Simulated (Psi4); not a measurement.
# U-wB97X-D4/6-311G(2df,2pd) (density fitting, dipole perturbation λ (added as +λ·μ, a field of −λ) (0, 0, 0.005) a.u.) run of C2H2BF+ (SMILES [CH+]=[C]BF)

What is the electrostatic solvation energy at fixed shape (ddPCM, chloroform) of C2H2BF+ at U-wB97X-D4/6-311G(2df,2pd) (density fitting, dipole perturbation λ (added as +λ·μ, a field of −λ) (0, 0, 0.005) a.u.)? 

The results are computed with Psi4 1.11.

1 further run of the same task is left out (set aside as unsound or not needed).

## (1) Starting point

C2H2BF+ has 6 atoms, charge +1, and is taken as a doublet. SMILES: `[CH+]=[C]BF`. The shape is that of a GFN2-xTB optimisation.

Bond lengths: C1–C2 1.217 Å, C2–B3 1.497 Å, B3–F4 1.266 Å, C1–H5 1.067 Å, B3–H6 1.214 Å. Angles: C1–C2–B3 178.7°, C2–B3–F4 133.1°, C2–C1–H5 171.3°, C2–B3–H6 107.5°, F4–B3–H6 119.4°.

## (2) The energy in a field at U-wB97X-D4/6-311G(2df,2pd) (density fitting, dipole perturbation λ (added as +λ·μ, a field of −λ) (0, 0, 0.005) a.u.)

Contents of input.in:

```
memory 1.6 GB

molecule {
  1 2
  C     -0.487740     0.880300    -1.230320
  C     -0.112030     0.212570    -0.284970
  B      0.331970    -0.634170     0.866950
  F      0.028170    -1.802160     1.248600
  H     -0.908920     1.338300    -2.097670
  H      1.148550     0.005160     1.497400
  symmetry c1
  no_reorient
  no_com
}

set {
  basis 6-311G(2df,2pd)
  reference uks
  scf_type mem_df
  perturb_h true
  perturb_with dipole
  perturb_dipole [0.0, 0.0, 0.005]
}

result, w = energy("wb97x-d4", return_wfn=True)
print_variables()
```

On the command line:

```console
psi4 -n 1 input.in input.out
```

input.out:

```text
[...]
  Running in c1 symmetry.
[...]
  Nuclear repulsion =   83.017721849249170
[...]
  Multiplicity = 2
[...]
  Nalpha       = 14
  Nbeta        = 13
[...]
    Number of basis functions: 148
[...]
   @DF-UKS iter   1:  -201.62174321488359   -5.90899e-01   2.57089e-03 DIIS/ADIIS
[...]
   @DF-UKS iter  11:  -201.70553402833460   -2.65422e-07   8.89609e-07 DIIS
[...]
   @S^2 Observed:                7.577438210E-01
[...]
    Orbital Energies [Eh]
    ---------------------
    Alpha Occupied:
       1A    -24.991245     2A    -10.624891     3A    -10.595244
       4A     -7.161888     5A     -1.594538     6A     -1.235005
       7A     -0.998309     8A     -0.930074     9A     -0.885031
      10A     -0.845001    11A     -0.818214    12A     -0.750411
      13A     -0.723003    14A     -0.689758
    Alpha Virtual:
      15A     -0.238507    16A     -0.200440    17A     -0.057393
      18A     -0.029052    19A      0.001328    20A      0.006835
      21A      0.041669    22A      0.112705    23A      0.141061
      24A      0.150957    25A      0.157721    26A      0.235777
[...]
  @DF-UKS Final Energy:  -201.70553402833460
   => Energetics <=
    Nuclear Repulsion Energy =             83.0177218492491704
    One-Electron Energy =                -432.3886583892093540
    Two-Electron Energy =                 165.9212707401463263
    DFT Exchange-Correlation Energy =     -18.2508145904623724
    Empirical Dispersion Energy =          -0.0050536380583392
    VV10 Nonlocal Energy =                  0.0000000000000000
    Total Energy =                       -201.7055340283345970
[...]
 Multipole Moments:
 ------------------------------------------------------------------------------------
     Multipole            Electronic (a.u.)      Nuclear  (a.u.)        Total (a.u.)
 ------------------------------------------------------------------------------------
 L = 1.  Multiply by 2.5417464519 to convert [e a0] to [Debye]
 Dipole X            :          2.3807633           -2.7318070           -0.3510437
 Dipole Y            :         22.6356593          -21.7122162            0.9234431
 Dipole Z            :        -12.2766342           11.1118542           -1.1647800
 Magnitude           :                                                    1.5273151
[...]
```

Wall time 13 s (1 thread of Intel Xeon Platinum 8488C (Sapphire Rapids), shared host); peak memory 0.84 GiB.

## (3) The energy in a field at U-wB97X-D4/6-311G(2df,2pd) (density fitting, ddPCM chloroform, dipole perturbation λ (added as +λ·μ, a field of −λ) (0, 0, 0.005) a.u.)

Contents of c2h2bf.xyz:

```xyz
6
C2H2BF
C     -0.487740     0.880300    -1.230320
C     -0.112030     0.212570    -0.284970
B      0.331970    -0.634170     0.866950
F      0.028170    -1.802160     1.248600
H     -0.908920     1.338300    -2.097670
H      1.148550     0.005160     1.497400
```

Contents of calc.py:

```python
import psi4

psi4.set_memory('1600 MB')
psi4.set_num_threads(1)
psi4.core.set_output_file('psi4.out', False)

with open('c2h2bf.xyz') as f:
    atoms = ''.join(f.readlines()[2:])
geom = psi4.geometry('1 2\n' + atoms + 'symmetry c1\nno_reorient\nno_com')

options = {'basis': '6-311G(2df,2pd)', 'reference': 'uks', 'scf_type': 'mem_df', 'perturb_h': True, 'perturb_with': 'dipole', 'perturb_dipole': [0.0, 0.0, 0.005], 'ddx': True, 'ddx_model': 'pcm', 'ddx_solvent': 'chloroform', 'ddx_radii_set': 'uff'}
psi4.set_options(options)

result = psi4.energy("wb97x-d4")
print(f'total energy {result:.8f} hartree = {result * 27.211386:.5f} eV')
for k, v in sorted(psi4.core.scalar_variables().items()):
    print(f'{k:45s} {v:18.10f}')
```

On the command line:

```console
python calc.py
```

psi4.out:

```text
[...]
  Running in c1 symmetry.
[...]
  Nuclear repulsion =   83.017721849249170
[...]
  Multiplicity = 2
[...]
  Nalpha       = 14
  Nbeta        = 13
[...]
    Number of basis functions: 148
[...]
   @DF-UKS iter   1:  -201.69631522005827   -6.65377e-01   2.54746e-03 ADIIS/DIIS
[...]
   @DF-UKS iter  12:  -201.78262732394353   -7.08258e-08   5.17037e-07 DIIS
[...]
   @S^2 Observed:                7.559249118E-01
[...]
    Orbital Energies [Eh]
    ---------------------
    Alpha Occupied:
       1A    -24.856989     2A    -10.479035     3A    -10.449385
       4A     -7.020603     5A     -1.461921     6A     -1.088834
       7A     -0.852289     8A     -0.785998     9A     -0.748539
      10A     -0.708531    11A     -0.685860    12A     -0.606534
      13A     -0.576150    14A     -0.546566
    Alpha Virtual:
      15A     -0.092914    16A     -0.053516    17A      0.086001
      18A      0.121064    19A      0.140188    20A      0.148752
      21A      0.171944    22A      0.260259    23A      0.284033
      24A      0.289831    25A      0.298414    26A      0.381206
[...]
  @DF-UKS Final Energy:  -201.78262732394353
   => Energetics <=
    Nuclear Repulsion Energy =             83.0177218492491704
    One-Electron Energy =                -432.4027803705670294
    Two-Electron Energy =                 165.9413288430830562
    DFT Exchange-Correlation Energy =     -18.2558089385968714
    Empirical Dispersion Energy =          -0.0050536380583392
    VV10 Nonlocal Energy =                  0.0000000000000000
    DD Solvation Energy =                 -0.0780350690534688
    Total Energy =                       -201.7826273239435295
[...]
 Multipole Moments:
 ------------------------------------------------------------------------------------
     Multipole            Electronic (a.u.)      Nuclear  (a.u.)        Total (a.u.)
 ------------------------------------------------------------------------------------
 L = 1.  Multiply by 2.5417464519 to convert [e a0] to [Debye]
 Dipole X            :          2.2834665           -2.7318070           -0.4483404
 Dipole Y            :         22.7969985          -21.7122162            1.0847823
 Dipole Z            :        -12.5221539           11.1118542           -1.4102998
 Magnitude           :                                                    1.8348589
[...]
```

The script printed:

```text
total energy -201.78262732 hartree = -5490.78496 eV
CURRENT ENERGY                                   -201.7826273239
CURRENT REFERENCE ENERGY                         -201.7826273239
DD SOLVATION ENERGY                                -0.0780350691
DFT FUNCTIONAL TOTAL ENERGY                      -201.6995386168
DFT TOTAL ENERGY                                 -201.7045922549
DFT VV10 ENERGY                                     0.0000000000
DFT XC ENERGY                                     -18.2558089386
DISPERSION CORRECTION ENERGY                       -0.0050536381
GRID ELECTRONS ALPHA                               13.9999911484
GRID ELECTRONS BETA                                12.9999896290
GRID ELECTRONS TOTAL                               26.9999807774
NUCLEAR REPULSION ENERGY                           83.0177218492
ONE-ELECTRON ENERGY                              -432.4027803706
PCM POLARIZATION ENERGY                             0.0000000000
PE ENERGY                                           0.0000000000
SCF ITERATION ENERGY                             -201.7826273239
SCF ITERATIONS                                     12.0000000000
SCF TOTAL ENERGY                                 -201.7826273239
TWO-ELECTRON ENERGY                               165.9413288431
WB97X-D4(BJ,EEQ)ATM DISPERSION CORRECTION ENERGY      -0.0050536381
XC GRID RADIAL POINTS                              75.0000000000
XC GRID SPHERICAL POINTS                          302.0000000000
XC GRID TOTAL POINTS                           130201.0000000000
```

It took 23 s on 1 thread of Intel Xeon Platinum 8488C (Sapphire Rapids), shared host; peak memory 0.86 GiB.

## (4) What came out

At U-wB97X-D4/6-311G(2df,2pd) (density fitting, dipole perturbation λ (added as +λ·μ, a field of −λ) (0, 0, 0.005) a.u.):

| quantity | value |
| --- | --- |
| gas phase: total energy | -201.70553 Eh |
| gas phase: dispersion energy | -13.27 kJ/mol |
| gas phase: ⟨S²⟩ | 0.758 |
| ddPCM, chloroform: total energy | -201.78263 Eh |
| ddPCM, chloroform: dispersion energy | -13.27 kJ/mol |
| ddPCM, chloroform: solvent term in the energy | -204.9 kJ/mol |
| ddPCM, chloroform: ⟨S²⟩ | 0.756 |
| energy change from gas to solvent at fixed shape | -2.098 eV |

What this shows: The solvent model (ddPCM, chloroform) lowers the energy by 2.10 eV (−202 kJ/mol) at the same shape. It holds the electrostatic part alone, without cavity or dispersion terms.
